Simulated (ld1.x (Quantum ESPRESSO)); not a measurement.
# Tm: generating and testing a PAW potential, part 2 of 2

Task: generate the file, and judge it by its errors in other configurations, its logarithmic derivatives, its ghosts and its cutoff.

ld1.x (Quantum ESPRESSO) 7.5; PBE, scalar-relativistic. Earlier steps stand in the parts before.

## Step 3: Transferability test

Input file Tm.test.in:

```
 &input
   title='Tm', zed=69., rel=1, dft='PBE', iswitch=2,
   config='[Xe] 4f12 5d1 6s2 6p0'
 /
 &test
   file_pseudo='Tm.UPF', nconf=8,
   configts(1)='4f12 5s2 5p6 5d1 6s2 6p0',
   configts(2)='4f13 5s2 5p6 5d0 6s2 6p0',
   configts(3)='4f13 5s2 5p6 5d0 6s1 6p0',
   configts(4)='4f13 5s2 5p6 5d0 6s0 6p0',
   configts(5)='4f13 5s2 5p6 5d0 6s0 6p2',
   configts(6)='4f12 5s2 5p6 5d0 6s0 6p0',
   configts(7)='4f13 5s2 5p6 5d1 6s1 6p0',
   configts(8)='4f13 5s2 5p5 5d0 6s2 6p0'
 /
```

The run is started by

```
ld1.x < Tm.test.in > Tm.test.out
```

Tm.test.out, the pseudopotential blocks, each with the warnings that came before it:

```text
     ---------------------- Testing the pseudopotential ----------------------

     Tm
     scalar relativistic calculation

     atomic number is 69.00   valence charge is 23.00
     dft =SLA  PW   PBX  PBC   lsd =0 sic =0 latt =0  beta=0.20 tr2=1.0E-14
     mesh =1269 r(mesh) = 101.07810 xmin = -7.00 dx = 0.01250

     n l     nl             e AE (Ry)        e PS (Ry)    De AE-PS (Ry)
     4 3     4F   1(12.00)       -0.70309       -0.70309        0.00000
     1 0     5S   1( 2.00)       -4.23802       -4.23794       -0.00008
     2 1     5P   1( 6.00)       -2.23339       -2.23341        0.00002
     3 2     5D   1( 1.00)       -0.14497       -0.14497        0.00000
     2 0     6S   1( 2.00)       -0.33014       -0.33012       -0.00002
     3 1     6P   1( 0.00)       -0.09821       -0.09822        0.00000

     eps = 9.1E-15  iter =  9

     Etot =  -27134.584776 Ry,  -13567.292388 Ha, -369184.833484 eV
     Etotps =  -945.829470 Ry,    -472.914735 Ha,  -12868.665513 eV

     Ekin =     796.113714 Ry,     398.056857 Ha,   10831.678880 eV
     Encl =   -1587.800517 Ry,    -793.900258 Ha,  -21603.126572 eV
     Ehrt =     415.349327 Ry,     207.674664 Ha,    5651.115483 eV
     Ecxc =    -569.491994 Ry,    -284.745997 Ha,   -7748.333304 eV
     (Ecc =    -114.753576 Ry,     -57.376788 Ha,   -1561.301943 eV)

     ---------------------- End of pseudopotential test ----------------------

     Warning: n=2, l=1 expected 0 nodes, found 2
     Warning: n=4, l=3 expected 0 nodes, found 1
     ---------------------- Testing the pseudopotential ----------------------

     Tm
     [...]
     n l     nl             e AE (Ry)        e PS (Ry)    De AE-PS (Ry)
     4 3     4F   1(13.00)       -0.22716       -0.04706       -0.18010  !
     1 0     5S   1( 2.00)       -3.92295       -3.82054       -0.10241  !
     2 1     5P   1( 6.00)       -1.97713       -1.87093       -0.10620  !
     3 2     5D   1( 0.00)       -0.05795       -0.05726       -0.00069
     2 0     6S   1( 2.00)       -0.28474       -0.29346        0.00871  !
     3 1     6P   1( 0.00)       -0.08229       -0.08708        0.00479

     eps = 6.1E-15  iter = 37

     Etot =  -27134.947358 Ry,  -13567.473679 Ha, -369189.766667 eV
     Etotps =  -946.077319 Ry,    -473.038659 Ha,  -12872.037673 eV
     dEtot_ae =      -0.362582 Ry
     dEtot_ps =      -0.247849 Ry,   Delta E=      -0.114733 Ry

     [...]
     ---------------------- End of pseudopotential test ----------------------

     ---------------------- Testing the pseudopotential ----------------------

     Tm
     [...]
     n l     nl             e AE (Ry)        e PS (Ry)    De AE-PS (Ry)
     4 3     4F   1(13.00)       -0.71642       -0.49201       -0.22441  !
     1 0     5S   1( 2.00)       -4.41771       -4.28575       -0.13196  !
     2 1     5P   1( 6.00)       -2.47088       -2.33569       -0.13519  !
     3 2     5D   1( 0.00)       -0.48238       -0.46710       -0.01528  !
     2 0     6S   1( 1.00)       -0.67366       -0.67773        0.00408
     3 1     6P   1( 0.00)       -0.40459       -0.40826        0.00367

     eps = 8.5E-15  iter = 20

     Etot =  -27134.472786 Ry,  -13567.236393 Ha, -369183.309784 eV
     Etotps =  -945.595856 Ry,    -472.797928 Ha,  -12865.487029 eV
     dEtot_ae =       0.111990 Ry
     dEtot_ps =       0.233614 Ry,   Delta E=      -0.121624 Ry

     [...]
     ---------------------- End of pseudopotential test ----------------------

     ---------------------- Testing the pseudopotential ----------------------

     Tm
     [...]
     n l     nl             e AE (Ry)        e PS (Ry)    De AE-PS (Ry)
     4 3     4F   1(13.00)       -1.29020       -1.01932       -0.27088  !
     1 0     5S   1( 2.00)       -4.99841       -4.83570       -0.16272  !
     2 1     5P   1( 6.00)       -3.04736       -2.88251       -0.16485  !
     3 2     5D   1( 0.00)       -0.98717       -0.95193       -0.03525  !
     2 0     6S   1( 0.00)       -1.10751       -1.10551       -0.00200
     3 1     6P   1( 0.00)       -0.76244       -0.77024        0.00779  !

     eps = 7.7E-15  iter = 25

     Etot =  -27133.583487 Ry,  -13566.791744 Ha, -369171.210254 eV
     Etotps =  -944.707032 Ry,    -472.353516 Ha,  -12853.393975 eV
     dEtot_ae =       1.001289 Ry
     dEtot_ps =       1.122437 Ry,   Delta E=      -0.121148 Ry

     [...]
     ---------------------- End of pseudopotential test ----------------------

     ---------------------- Testing the pseudopotential ----------------------

     Tm
     [...]
     n l     nl             e AE (Ry)        e PS (Ry)    De AE-PS (Ry)
     4 3     4F   1(13.00)       -0.44379       -0.21578       -0.22801  !
     1 0     5S   1( 2.00)       -4.14776       -4.01432       -0.13344  !
     2 1     5P   1( 6.00)       -2.19940       -2.06264       -0.13676  !
     3 2     5D   1( 0.00)       -0.20749       -0.19214       -0.01534  !
     2 0     6S   1( 0.00)       -0.40232       -0.40473        0.00241
     3 1     6P   1( 2.00)       -0.17156       -0.17310        0.00154

     eps = 7.4E-15  iter = 25

     Etot =  -27134.513420 Ry,  -13567.256710 Ha, -369183.862640 eV
     Etotps =  -945.638014 Ry,    -472.819007 Ha,  -12866.060621 eV
     dEtot_ae =       0.071356 Ry
     dEtot_ps =       0.191456 Ry,   Delta E=      -0.120100 Ry

     [...]
     ---------------------- End of pseudopotential test ----------------------

     BEWARE! Errors in PS-KS equations
     Warning: n=1, l=0 expected 0 nodes, found 1
     Warning: n=2, l=0 expected 1 nodes, found 2
     Warning: n=3, l=1 expected 1 nodes, found 5
     ---------------------- Testing the pseudopotential ----------------------

     Tm
     [...]
     n l     nl             e AE (Ry)        e PS (Ry)    De AE-PS (Ry)
     4 3     4F   1(12.00)       -2.62687       -0.83676       -1.79012  !
     1 0     5S   1( 2.00)       -6.16400       -3.59456       -2.56943  !
     2 1     5P   1( 6.00)       -4.13349       -1.79582       -2.33767  !
     3 2     5D   1( 0.00)       -1.83937       -1.83937        0.00000
     2 0     6S   1( 0.00)       -1.76110       -1.76110        0.00000
     3 1     6P   1( 0.00)       -1.31400       -1.31400        0.00000

     eps = 3.3E-16  iter = 41

     Etot =  -27131.641578 Ry,  -13565.820789 Ha, -369144.789227 eV
     Etotps =  -533.880985 Ry,    -266.940493 Ha,   -7263.820850 eV
     dEtot_ae =       2.943199 Ry
     dEtot_ps =     411.948485 Ry,   Delta E=    -409.005286 Ry

     [...]
     ---------------------- End of pseudopotential test ----------------------
```

3 tests gave no usable energy difference (4f12 5s2 5p6 5d0 6s0 6p0; 4f13 5s2 5p6 5d1 6s1 6p0; 4f13 5s2 5p5 5d0 6s2 6p0); the test run stopped with "negative rho".

Energies count from the reference configuration 4f12 5s2 5p6 5d1 6s2 6p0; the error is all-electron less pseudo. A star marks tests that logged a warning.

```csv
valence configuration,charge,ΔE all-electron (eV),error AE − PS (meV)
4f13 5s2 5p6 5d0 6s2 6p0 *,0,-4.933,-1561
4f13 5s2 5p6 5d0 6s1 6p0,+1,1.524,-1655
4f13 5s2 5p6 5d0 6s0 6p0,+2,13.623,-1648
4f13 5s2 5p6 5d0 6s0 6p2,0,0.971,-1634
```

## Step 4: Scattering by logarithmic derivatives

Taken from the files of the generation run. The phase is arctan(r·u′/u) with u = r·R, unwrapped, with energies in Ry. A pole is an energy at which the radial function vanishes at the test radius. The pseudo phase is shifted by a multiple of π to meet the all-electron one at the reference energy. Levels narrower than the energy grid can be missing from the poles. Left out: s, p, where the overlap operator is not positive , so their phases aren't trusted. The last column is the largest difference on the grid between −1 and +1 Ry.

| channel | radius (bohr) | reference (Ry) | poles AE | poles PS | window around the reference with phases within 0.05 rad (Ry) | largest difference near zero (rad) |
| --- | --- | --- | --- | --- | --- | --- |
| d | 3.94 | -0.14 | 0.06, 2.58 | 0.06, 2.56 | below 3.7 | 0.011 |
| f | 3.94 | -0.70 | -0.71, 1.90, 4.93 | -0.71, 1.90, 4.95 | the whole range | 0.000 |

Phases (rad) along the scan:

| E (Ry) | d AE | d PS | f AE | f PS |
| --- | --- | --- | --- | --- |
| -6.00 | 1.467 | 1.467 | 1.470 | 1.470 |
| -5.48 | 1.462 | 1.462 | 1.466 | 1.466 |
| -4.96 | 1.456 | 1.456 | 1.461 | 1.461 |
| -4.44 | 1.450 | 1.449 | 1.455 | 1.455 |
| -3.92 | 1.442 | 1.441 | 1.448 | 1.449 |
| -3.40 | 1.432 | 1.432 | 1.440 | 1.440 |
| -2.88 | 1.419 | 1.419 | 1.431 | 1.431 |
| -2.36 | 1.403 | 1.403 | 1.418 | 1.418 |
| -1.84 | 1.379 | 1.379 | 1.401 | 1.401 |
| -1.32 | 1.341 | 1.340 | 1.378 | 1.378 |
| -0.80 | 1.258 | 1.257 | 1.337 | 1.337 |
| -0.28 | 0.577 | 0.574 | -1.858 | -1.858 |
| 0.24 | -1.720 | -1.722 | -2.011 | -2.011 |
| 0.76 | -2.113 | -2.125 | -2.852 | -2.852 |
| 1.28 | -3.986 | -3.996 | -4.425 | -4.425 |
| 1.80 | -4.541 | -4.541 | -4.686 | -4.686 |
| 2.32 | -4.673 | -4.674 | -4.820 | -4.820 |
| 2.84 | -4.748 | -4.753 | -5.060 | -5.058 |
| 3.36 | -4.822 | -4.839 | -7.052 | -7.038 |
| 3.88 | -4.953 | -5.052 | -7.678 | -7.676 |
| 4.40 | -5.669 | -7.051 | -7.793 | -7.791 |
| 4.92 | -7.494 | -7.672 | -7.853 | -7.851 |

## Step 5: Cutoff and ghost test in a Bessel basis

This step uses the generator's waves and projectors in a separate script. Basis: spherical Bessel functions vanishing at 20 bohr, q² up to the cutoff; potential fixed at the reference.

No cutoffs are read. The overlap operator is not positive in s, p (lowest eigenvalue -0.685), so the test is not defined there. The ghost test is not conclusive.

## Step 6: Outcome

What follows sums up all 2 parts.

| quantity | value |
| --- | --- |
| cutoffs | not determined |
| bound ghosts | not determined |
| largest test error (AE − PS) | -1655 meV, for 4f13 5s2 5p6 5d0 6s1 6p0 (3 tests unsolved) |
| largest phase difference near zero energy, channels read | 0.011 rad |
| lowest eigenvalue of the overlap (Bessel basis) | -0.685 (p) |
| density cutoff estimated by the generator | 734 Ry |

The overlap operator is not positive definite in s, p, so a plane-wave run would break down once the basis is large enough. By total energies transferability is poor: the largest error is 1655 meV on 1.5 eV, for 4f13 5s2 5p6 5d0 6s1 6p0. The test run broke off, so later configurations gave nothing; the verdict rests on few tests. No cutoffs are read. Ghosts could not be judged. Near zero energy the phases of the channels with partial waves that could be evaluated agree within 0.011 rad. All of this concerns the isolated atom, not yet a solid.

The run behind this took 3.8 s on one thread of Arm Neoverse V1. The machine was shared with other jobs, which can slow a run.
